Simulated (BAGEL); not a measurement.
# HF/6-31G(d) (density fitting with cc-pvqz-jkfit, spherical functions) run of SiF4 (silicon tetrafluoride)

Aim: the vertical ionisation energy of SiF4 (silicon tetrafluoride) at HF/6-31G* (density fitting with cc-pvqz-jkfit, spherical functions), from 2 runs. 

Program for the calculation: BAGEL 1.2.2.

6 further runs of the same task are left out: 2 that didn't finish, 4 set aside as unsound or not needed.

## Step 1: Starting point

SiF4: 5 atoms, total charge 0, spin state singlet. As SMILES, `F[Si](F)(F)F`. Geometry: relaxed at PBE0-D4/def2-TZVP.

Bond lengths: F1–Si2 1.562 Å, Si2–F3 1.562 Å, Si2–F4 1.562 Å, Si2–F5 1.562 Å. Angles: F1–Si2–F3 109.5°, F1–Si2–F4 109.5°, F1–Si2–F5 109.5°, F3–Si2–F4 109.5°, F3–Si2–F5 109.5°, F4–Si2–F5 109.5°.

## Step 2: A single-point energy at HF/6-31G(d) (density fitting with cc-pvqz-jkfit, spherical functions)

Input file input.json:

```json
{ "bagel" : [

{
  "title" : "molecule",
  "basis" : "6-31gs.json",
  "df_basis" : "cc-pvqz-jkfit",
  "angstrom" : "true",
  "geometry" : [
    { "atom" : "F", "xyz" : [    0.143200,   -0.791930,    1.338460 ] },
    { "atom" : "Si", "xyz" : [    0.000000,    0.000000,    0.000000 ] },
    { "atom" : "F", "xyz" : [   -1.047100,    1.144420,    0.181750 ] },
    { "atom" : "F", "xyz" : [   -0.477230,   -0.967810,   -1.129040 ] },
    { "atom" : "F", "xyz" : [    1.381130,    0.615320,   -0.391170 ] }
  ]
},
{
  "title" : "hf",
  "charge" : 0
},
{
  "title" : "print",
  "file" : "orbitals.molden",
  "orbitals" : "true"
}

]}
```

The basis set 6-31G* is read from a file made from the Basis Set Exchange's data (not shown).

Started as:

```console
$ BAGEL_NUM_THREADS=1 BAGEL input.json > input.out
```

Output:

```text
* using 1 threads per process

  ===============================================================
  ===============================================================

  *** Geometry ***

  { "atom" : "F", "xyz" : [      0.270609,     -1.496531,      2.529323 ] },
  { "atom" : "Si", "xyz" : [      0.000000,      0.000000,      0.000000 ] },
  { "atom" : "F", "xyz" : [     -1.978732,      2.162640,      0.343458 ] },
  { "atom" : "F", "xyz" : [     -0.901834,     -1.828896,     -2.133576 ] },
  { "atom" : "F", "xyz" : [      2.609957,      1.162786,     -0.739204 ] },

  Number of auxiliary basis functions:      572

  Since a DF basis is specified, we compute 2- and 3-index integrals:
    o Being stored without compression. Storage requirement is 0.025 GB

  Number of basis functions:       74
  Number of electrons      :       50

    * METHOD: MOLECULE                             0.31

  *** RHF ***

  === Nuclear Repulsion ===
   271.6109395255

      * DIIS with orbital gradients will be used.

  === RHF iteration (6-31gs.json) ===
      0       -686.63209894          0.02855216           0.08
      1       -686.83621290          0.01716084           0.08
      2       -686.94133370          0.00054629           0.08
      3       -686.94154049          0.00008637           0.08
      4       -686.94154504          0.00001110           0.08
      5       -686.94154514          0.00000140           0.08
      6       -686.94154515          0.00000032           0.08
      7       -686.94154515          0.00000007           0.08
      8       -686.94154515          0.00000002           0.09
      9       -686.94154515          0.00000001           0.08
    * SCF iteration converged.

    * Permanent dipole moment:
           (    0.000001,     0.000003,    -0.000001) a.u.

    * METHOD: HF                                   0.95

    * METHOD: PRINT                                0.01

  ===============================================================
```

Run time: 1.4 s. Hardware: 1 thread of Arm Neoverse V1, shared host; peak memory 0.11 GiB.

## Step 3: The doublet cation

input.json: that of step 2 with these lines changed.

```diff
@@ -6,3 +6,3 @@
   "df_basis" : "cc-pvqz-jkfit",
-  "angstrom" : "true",
+  "angstrom" : true,
   "geometry" : [
@@ -15,11 +15,4 @@
 },
-{
-  "title" : "hf",
-  "charge" : 0
-},
-{
-  "title" : "print",
-  "file" : "orbitals.molden",
-  "orbitals" : "true"
-}
+{ "title" : "uhf", "charge" : 1, "nopen" : 1 },
+{ "title" : "print", "file" : "orbitals.molden", "orbitals" : true }
```

The basis set 6-31G* is read from a file made from the Basis Set Exchange's data (not shown).

Started as:

```console
$ BAGEL_NUM_THREADS=1 BAGEL input.json > input.out
```

Output:

```text
* using 1 threads per process

  ===============================================================
  ===============================================================

  *** Geometry ***

  { "atom" : "F", "xyz" : [      0.270609,     -1.496531,      2.529323 ] },
  { "atom" : "Si", "xyz" : [      0.000000,      0.000000,      0.000000 ] },
  { "atom" : "F", "xyz" : [     -1.978732,      2.162640,      0.343458 ] },
  { "atom" : "F", "xyz" : [     -0.901834,     -1.828896,     -2.133576 ] },
  { "atom" : "F", "xyz" : [      2.609957,      1.162786,     -0.739204 ] },

  Number of auxiliary basis functions:      572

  Since a DF basis is specified, we compute 2- and 3-index integrals:
    o Being stored without compression. Storage requirement is 0.025 GB

  Number of basis functions:       74
  Number of electrons      :       50

    * METHOD: MOLECULE                             0.31

  *** Open-shell HF ***

  === Nuclear Repulsion ===
   271.6109395255

      * DIIS with orbital gradients will be used.

  === UHF iteration (6-31gs.json) ===
      0       -686.08323746          0.04846966           0.17
      1       -686.24827059          0.02589528           0.17
      2       -686.29300457          0.01539100           0.17
      3       -686.31650751          0.00172284           0.16
      4       -686.32095817          0.00232651           0.16
      5       -686.32068022          0.00233987           0.16
      6       -686.32575490          0.00231600           0.16
      7       -686.32854092          0.00222422           0.16
      8       -686.33173251          0.00316889           0.15
      9       -686.33663979          0.00162383           0.15
     10       -686.32345204          0.00323816           0.15
     11       -686.33600149          0.00126577           0.15
     12       -686.33687065          0.00099248           0.16
     13       -686.33886839          0.00064420           0.16
     14       -686.33907469          0.00170285           0.17
     15       -686.34044118          0.00063247           0.17
     16       -686.34069593          0.00025970           0.16
     17       -686.34074888          0.00017870           0.18
     18       -686.34079195          0.00014016           0.16
     19       -686.34083351          0.00016021           0.17
     20       -686.34084087          0.00016298           0.17
     21       -686.34083267          0.00015820           0.16
     22       -686.34082764          0.00014204           0.17
     23       -686.34085403          0.00009450           0.17
     24       -686.34088361          0.00008792           0.15
     25       -686.34089230          0.00004567           0.17
     26       -686.34089984          0.00005555           0.16
     27       -686.34089996          0.00004589           0.15
     28       -686.34089985          0.00003513           0.18
     29       -686.34090033          0.00002350           0.16
     30       -686.34090110          0.00001866           0.17
     31       -686.34090174          0.00001506           0.17
     32       -686.34090201          0.00001250           0.16
     33       -686.34090243          0.00000964           0.17
     34       -686.34090290          0.00000689           0.17
     35       -686.34090301          0.00000655           0.16
     36       -686.34090303          0.00000653           0.17
     37       -686.34090305          0.00000705           0.16
     38       -686.34090301          0.00000662           0.16
     39       -686.34090304          0.00000668           0.18
     40       -686.34090304          0.00000662           0.16
     41       -686.34090309          0.00000689           0.17
     42       -686.34090314          0.00000662           0.17
     43       -686.34090316          0.00000711           0.16
     44       -686.34090308          0.00000508           0.18
     45       -686.34090310          0.00000454           0.17
     46       -686.34090312          0.00000387           0.17
     47       -686.34090316          0.00000436           0.18
     48       -686.34090317          0.00000404           0.16
     49       -686.34090321          0.00000465           0.17
     50       -686.34090322          0.00000394           0.17
     51       -686.34090321          0.00000299           0.17
     52       -686.34090320          0.00000236           0.17
     53       -686.34090321          0.00000173           0.16
     54       -686.34090322          0.00000100           0.17
     55       -686.34090322          0.00000062           0.17
     56       -686.34090323          0.00000045           0.17
     57       -686.34090323          0.00000038           0.17
     58       -686.34090323          0.00000033           0.17
     59       -686.34090323          0.00000027           0.17
     60       -686.34090323          0.00000018           0.17
     61       -686.34090323          0.00000016           0.17
     62       -686.34090323          0.00000015           0.17
     63       -686.34090323          0.00000016           0.17
     64       -686.34090323          0.00000015           0.17
     65       -686.34090323          0.00000015           0.17
     66       -686.34090323          0.00000013           0.16
     67       -686.34090323          0.00000011           0.17
     68       -686.34090323          0.00000005           0.16
     69       -686.34090323          0.00000002           0.17
     70       -686.34090323          0.00000002           0.17
     71       -686.34090323          0.00000002           0.17
     72       -686.34090323          0.00000001           0.17
     73       -686.34090323          0.00000001           0.17
     74       -686.34090323          0.00000001           0.17
     75       -686.34090323          0.00000001           0.16
    * SCF iteration converged.

    * S^2 (UHF) is 0.8110

    * Permanent dipole moment:
           (   -0.581347,     0.226726,     0.977764) a.u.

    * METHOD: UHF                                 12.80

    * METHOD: PRINT                                0.01

  ===============================================================
```

Wall time 14 s (1 thread of Arm Neoverse V1, shared host); peak memory 0.11 GiB.

## Step 4: What came out

At HF/6-31G* (density fitting with cc-pvqz-jkfit, spherical functions):

| quantity | value |
| --- | --- |
| singlet SiF4: total energy | -686.94155 Eh |
| singlet SiF4: dipole moment | 0.00 D |
| singlet SiF4: HOMO energy | -18.30 eV |
| singlet SiF4: LUMO energy | 4.47 eV |
| singlet SiF4: HOMO–LUMO gap | 22.76 eV |
| doublet cation: total energy | -686.34090 Eh |
| doublet cation: ⟨S²⟩ | 0.811 |
| vertical ionisation energy (to the doublet cation) | 16.344 eV |

**Reading.** Removing an electron at fixed nuclei costs 16.34 eV (377 kcal/mol). The negative HOMO energy of the first species, 18.30 eV, lies 1.95 eV above that difference.
